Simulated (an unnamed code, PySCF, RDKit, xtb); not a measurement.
# CH4CaGeSi: a search for the lowest isomer, part 3 of 3

Task: start from the formula CH4CaGeSi, draw up candidate structures, narrow them down in stages, and characterise the one that lies lowest at 298.15 K.

xtb, the unnamed code and PySCF; isolated molecules. Earlier steps stand in the parts before.

## 16. Electronic excitations (TD-B3LYP/def2-SVPD)

An in-house driver calls PySCF's response routines at TD-B3LYP/def2-SVPD; it has no typed input.

Standard output:

```text
coarse grid: 36232 points
cycle   1  E = -3084.1125163997  dE = -4.416e-01  |g| = 4.524e-01  |ddm| = 3.603e+00
cycle   2  E = -3083.7655613492  dE =  3.470e-01  |g| = 8.652e-01  |ddm| = 2.543e+00
cycle   3  E = -3084.1372853238  dE = -3.717e-01  |g| = 3.428e-01  |ddm| = 2.317e+00
cycle   4  E = -3084.1805856757  dE = -4.330e-02  |g| = 9.194e-02  |ddm| = 8.020e-01
cycle   5  E = -3084.1827236213  dE = -2.138e-03  |g| = 6.404e-02  |ddm| = 2.699e-01
cycle   6  E = -3084.1846445747  dE = -1.921e-03  |g| = 1.447e-02  |ddm| = 1.297e-01
cycle   7  E = -3084.1847073710  dE = -6.280e-05  |g| = 7.184e-03  |ddm| = 2.289e-02
cycle   8  E = -3084.1847366622  dE = -2.929e-05  |g| = 2.139e-03  |ddm| = 1.406e-02
cycle   9  E = -3084.1847389570  dE = -2.295e-06  |g| = 2.572e-04  |ddm| = 4.756e-03
final grid: 70736 points
cycle  10  E = -3084.1846823624  dE =  1.927e-08  |g| = 4.729e-04  |ddm| = 3.945e-03
cycle  11  E = -3084.1846817365  dE =  6.260e-07  |g| = 1.252e-03  |ddm| = 2.973e-03
cycle  12  E = -3084.1846824351  dE = -6.986e-07  |g| = 1.856e-04  |ddm| = 2.586e-03
cycle  13  E = -3084.1846824508  dE = -1.573e-08  |g| = 2.672e-05  |ddm| = 4.251e-04
cycle  14  E = -3084.1846824511  dE = -2.788e-10  |g| = 8.847e-06  |ddm| = 6.719e-05
converged SCF energy = -3084.1846824511

Static polarisability (au): isotropic 198.257, principal 138.431 188.498 267.841

Singlet excitations
state   eV       nm        f      main configurations
  1   1.5315    809.6   0.00511   H-1->L 0.99
  2   2.0227    613.0   0.17652   H->L 0.79, H->L+4 0.08
  3   2.2266    556.8   0.00003   H->L+1 0.96
  4   2.5002    495.9   0.03902   H->L+2 0.65, H->L+4 0.29
  5   2.6190    473.4   0.05799   H->L+3 0.85
  6   2.6904    460.8   0.11638   H->L+4 0.50, H->L+2 0.19, H-1->L+1 0.18
  7   2.7056    458.3   0.01335   H-1->L+2 0.89
  8   2.8518    434.8   0.07894   H-1->L+1 0.48, H->L+5 0.24, H->L+4 0.09

Triplet excitations (Tamm-Dancoff, eV): 0.8463 1.3959 1.8753
```

The roots found:

```
excited state  energy (eV)  strength
            1        1.532    0.0051
            2        2.023    0.1765
            3        2.227    0.0000
            4        2.500    0.0390
            5        2.619    0.0580
            6        2.690    0.1164
            7        2.706    0.0134
            8        2.852    0.0789
```

## 17. NMR shieldings (GIAO PBE0/pcSseg-1)

An in-house driver calls PySCF's response routines at GIAO PBE0/pcSseg-1; it has no typed input.

Standard output:

```text
coarse grid: 36232 points
cycle   1  E = -3083.5689136393  dE = -5.288e-01  |g| = 8.031e-01  |ddm| = 3.249e+00
cycle   2  E = -3083.4179512988  dE =  1.510e-01  |g| = 8.365e-01  |ddm| = 1.912e+00
cycle   3  E = -3083.5725294165  dE = -1.546e-01  |g| = 3.896e-01  |ddm| = 2.004e+00
cycle   4  E = -3083.6377604438  dE = -6.523e-02  |g| = 9.894e-02  |ddm| = 9.380e-01
cycle   5  E = -3083.6387513828  dE = -9.909e-04  |g| = 6.705e-02  |ddm| = 2.904e-01
cycle   6  E = -3083.6407887886  dE = -2.037e-03  |g| = 1.082e-02  |ddm| = 1.411e-01
cycle   7  E = -3083.6408255415  dE = -3.675e-05  |g| = 4.323e-03  |ddm| = 1.991e-02
cycle   8  E = -3083.6408356643  dE = -1.012e-05  |g| = 1.207e-03  |ddm| = 9.166e-03
cycle   9  E = -3083.6408362428  dE = -5.785e-07  |g| = 2.782e-04  |ddm| = 2.164e-03
final grid: 70736 points
cycle  10  E = -3083.6408243143  dE = -4.044e-08  |g| = 3.708e-04  |ddm| = 1.324e-03
cycle  11  E = -3083.6408241585  dE =  1.558e-07  |g| = 7.159e-04  |ddm| = 1.644e-03
cycle  12  E = -3083.6408243515  dE = -1.930e-07  |g| = 1.759e-04  |ddm| = 1.505e-03
cycle  13  E = -3083.6408243628  dE = -1.128e-08  |g| = 1.464e-05  |ddm| = 3.126e-04
cycle  14  E = -3083.6408243630  dE = -1.755e-10  |g| = 7.581e-06  |ddm| = 5.133e-05
converged SCF energy = -3083.6408243630

GIAO shielding tensors (ppm)
atom      isotropic    diamagn.    paramagn.     s11        s22        s33       span
  0 C      130.267     255.927    -125.660     51.956    150.964    187.881    135.925
  1 Ca    1180.176    1422.752    -242.576   1082.829   1145.024   1312.674    229.846
  2 Ge     935.930    2758.067   -1822.137    643.317   1015.910   1148.563    505.246
  3 Si     229.922     882.622    -652.700   -237.669    383.083    544.352    782.022
  4 H       34.287      31.667       2.620     30.808     33.495     38.559      7.751
  5 H       27.770      32.503      -4.733     22.484     26.249     34.577     12.093
  6 H       27.766      29.067      -1.301     22.472     26.248     34.580     12.108
  7 H       23.698      29.254      -5.556     18.511     21.986     30.595     12.084
```

Isotropic shieldings (absolute, not shifts):

```
atoms  shielding (ppm)
   C1            130.3
  Ca2           1180.2
  Ge3            935.9
  Si4            229.9
   H5            34.29
   H6            27.77
   H7            27.77
   H8            23.70
```

## 18. The cation at the same geometry (PBE0/def2-TZVPD)

File input.yaml:

```yaml
crystal:
  periodic: [false, false, false]
  atoms:
    - {symbol: C, position_ang: [1.952206, -1.338939, 0.490254]}
    - {symbol: Ca, position_ang: [2.149701, 0.671212, 2.651068]}
    - {symbol: Ge, position_ang: [-0.587818, 0.202918, 3.121202]}
    - {symbol: Si, position_ang: [0.207126, -1.096153, 1.390845]}
    - {symbol: H, position_ang: [2.849467, -0.751586, 0.821536]}
    - {symbol: H, position_ang: [1.836811, -1.106032, -0.589620]}
    - {symbol: H, position_ang: [2.256650, -2.403743, 0.575015]}
    - {symbol: H, position_ang: [-0.618519, -2.079923, 0.596191]}
basis:
  gaussian:
    orbitals: def2-TZVPD
total_charge: 1
magnetization:
  spin_polarized: true
  initial_magnetization: 1
hamiltonian:
  xc: {name: PBE0}
```

Launch:

```sh
dft run input.yaml --threads 2 --pin off --max-ram 4350MiB --events-out events.jsonl --progress --plain --runs-dir runs
```

Standard output (excerpt; [...] marks lines left out):

```text
Warning: RAYON_NUM_THREADS=2 ignored (pool sized by the plan → 2); use --threads N
[... 2 set-up lines as earlier in the session ...]
[...]
1499 factors; their error is unknown
[...]
mean field -83913.32048688 eV, -3083.7576494012 hartree, gradient 6.9e-6 eV, S^2 0.773755; 4 other end points of the search recorded, 0 dependent functions left out
reference -83913.32053239 eV, -3083.7576510739 hartree; 38, 37 occupied and 168, 169 virtual orbitals, 1499 factors
Total energy: -83913.32053239 eV, -3083.7576510739 hartree
```

It took 28 s on 2 threads of Arm Neoverse V1, shared host; peak memory 0.9 GiB.

Difference from the parent: 5.98 eV.

## 19. The anion at the same geometry (PBE0/def2-TZVPD)

File input.yaml:

```yaml
crystal:
  periodic: [false, false, false]
  atoms:
    - symbol: C
      position_ang: [1.952206, -1.338939, 0.490254]
    - symbol: Ca
      position_ang: [2.149701, 0.671212, 2.651068]
    - symbol: Ge
      position_ang: [-0.587818, 0.202918, 3.121202]
    - symbol: Si
      position_ang: [0.207126, -1.096153, 1.390845]
    - symbol: H
      position_ang: [2.849467, -0.751586, 0.821536]
    - symbol: H
      position_ang: [1.836811, -1.106032, -0.589620]
    - symbol: H
      position_ang: [2.256650, -2.403743, 0.575015]
    - symbol: H
      position_ang: [-0.618519, -2.079923, 0.596191]
basis:
  gaussian:
    orbitals: def2-TZVPD
total_charge: -1
magnetization:
  spin_polarized: true
  initial_magnetization: 1
hamiltonian:
  xc: {name: PBE0}
scf:
  lower_state_search: "off"
```

Launch:

```sh
dft run input.yaml --threads 2 --pin off --max-ram 4350MiB --events-out events.jsonl --progress --plain --runs-dir runs
```

Standard output (excerpt; [...] marks lines left out):

```text
Warning: RAYON_NUM_THREADS=2 ignored (pool sized by the plan → 2); use --threads N
[... 2 set-up lines as earlier in the session ...]
[...]
1499 factors; their error is unknown
[...]
mean field -83920.36864616 eV, -3084.0166644776 hartree, gradient 8.3e-6 eV, S^2 0.762644; 0 other end points of the search recorded, 0 dependent functions left out
reference -83920.36868474 eV, -3084.0166658954 hartree; 39, 38 occupied and 167, 168 virtual orbitals, 1499 factors
Total energy: -83920.36868474 eV, -3084.0166658954 hartree
Checks for a lower state left out: stability, starts, cluster_reference, orbital_swaps, neighbouring_geometries, increment
```

It took 12 s on 2 threads of Arm Neoverse V1, shared host; peak memory 0.78 GiB.

Parent less the species with the added electron: 1.07 eV.

## 20. The triplet at the same geometry (PBE0/def2-TZVPD)

File input.yaml:

```yaml
basis:
  gaussian:
    orbitals: def2-TZVPD
crystal:
  periodic: [false, false, false]
  atoms:
    - {symbol: C, position_ang: [1.952206, -1.338939, 0.490254]}
    - {symbol: Ca, position_ang: [2.149701, 0.671212, 2.651068]}
    - {symbol: Ge, position_ang: [-0.587818, 0.202918, 3.121202]}
    - {symbol: Si, position_ang: [0.207126, -1.096153, 1.390845]}
    - {symbol: H, position_ang: [2.849467, -0.751586, 0.821536]}
    - {symbol: H, position_ang: [1.836811, -1.106032, -0.589620]}
    - {symbol: H, position_ang: [2.256650, -2.403743, 0.575015]}
    - {symbol: H, position_ang: [-0.618519, -2.079923, 0.596191]}
magnetization:
  spin_polarized: true
  initial_magnetization: 2
hamiltonian:
  xc: {name: PBE0}
```

Launch:

```sh
dft run input.yaml --threads 2 --pin off --max-ram 4350MiB --events-out events.jsonl --progress --plain --runs-dir runs
```

Standard output (excerpt; [...] marks lines left out):

```text
Warning: RAYON_NUM_THREADS=2 ignored (pool sized by the plan → 2); use --threads N
[... 2 set-up lines as earlier in the session ...]
[...]
1499 factors; their error is unknown
[...]
mean field -83918.54436117 eV, -3083.9496232406 hartree, gradient 2.8e-5 eV, S^2 2.031353; 6 other end points of the search recorded, 0 dependent functions left out
reference -83918.54440428 eV, -3083.9496248249 hartree; 39, 37 occupied and 167, 169 virtual orbitals, 1499 factors
Total energy: -83918.54440428 eV, -3083.9496248249 hartree
```

It took 28 s on 2 threads of Arm Neoverse V1, shared host; peak memory 0.9 GiB.

It lies 0.75 eV above the singlet.

## 21. Results

This closing draws on all 3 parts.

```
                                                       quantity                                                                                value
                                         lowest structure found                                             [H]1[CH2][SiH]2[Ge][Ca]12 ‡, singlet, Cs
                                                  next finalist                          [CH3][Si]1[Ca][H][Ge]1 ‡, singlet, 3.9 kcal/mol higher in G
                      share at equilibrium, among the finalists                                                                               99.9 %
                                                         funnel  74 starts, 48 minima at GFN2-xTB, 20 screening runs, 4 rescued, 6 relaxed, 3 ranked
harmonic wavenumbers, lowest and highest (BLYP-D3(BJ)/def2-SVP)                                                                     75 and 3020 cm⁻¹
                            rotational constants, same geometry                                                       0.09821, 0.05962, 0.03737 cm⁻¹
                                dipole moment (PBE0/def2-TZVPD)                                                                               6.82 D
                                  HOMO energy (PBE0/def2-TZVPD)                                                                             -4.64 eV
                                  LUMO energy (PBE0/def2-TZVPD)                                                                             -2.22 eV
                                HOMO–LUMO gap (PBE0/def2-TZVPD)                                                                              2.42 eV
                         lowest excitation (TD-B3LYP/def2-SVPD)                                                                  1.53 eV (f = 0.005)
                   strongest of the states computed, same level                                                                  2.02 eV (f = 0.177)
            lowest triplet excitation, same level, Tamm-Dancoff                                                                              0.85 eV
                                     vertical ionisation energy                                                                              5.98 eV
                                     vertical electron affinity                                                                              1.07 eV
                                  vertical triplet less singlet                                                                             +0.75 eV
```

The lowest structure found is `[H]1[CH2][SiH]2[Ge][Ca]12` ‡. Among the finalists first place is clear (3.9 kcal/mol); structures outside the list aren't covered. BLYP-D3(BJ)/def2-SVP and MP2/def2-SVP already put its bonding pattern lowest among the structures in one piece; HF/def2-SVP favours the singlet [CH3][Si]1[Ca][GeH]1 ‡. A large T1 diagnostic among the finalists warns that one reference determinant may not suffice. It concerns: the winner. 6 minima inside the window were never screened. The search is not exhaustive (a finite list of starts, one conformer a finalist), so a lower isomer can't be ruled out. Patterns outside the rules of the enumeration were met only by chance. Bonds to the alkali or alkaline-earth atom are largely ionic, and its place along soft bends is ill-defined. The lowest isomer need not be the one that is made and kept in a bottle, which depends on barriers.

‡ marks the bonded skeleton alone, with all bonds drawn single: no Lewis structure was assigned that passes a check against the bond lengths.
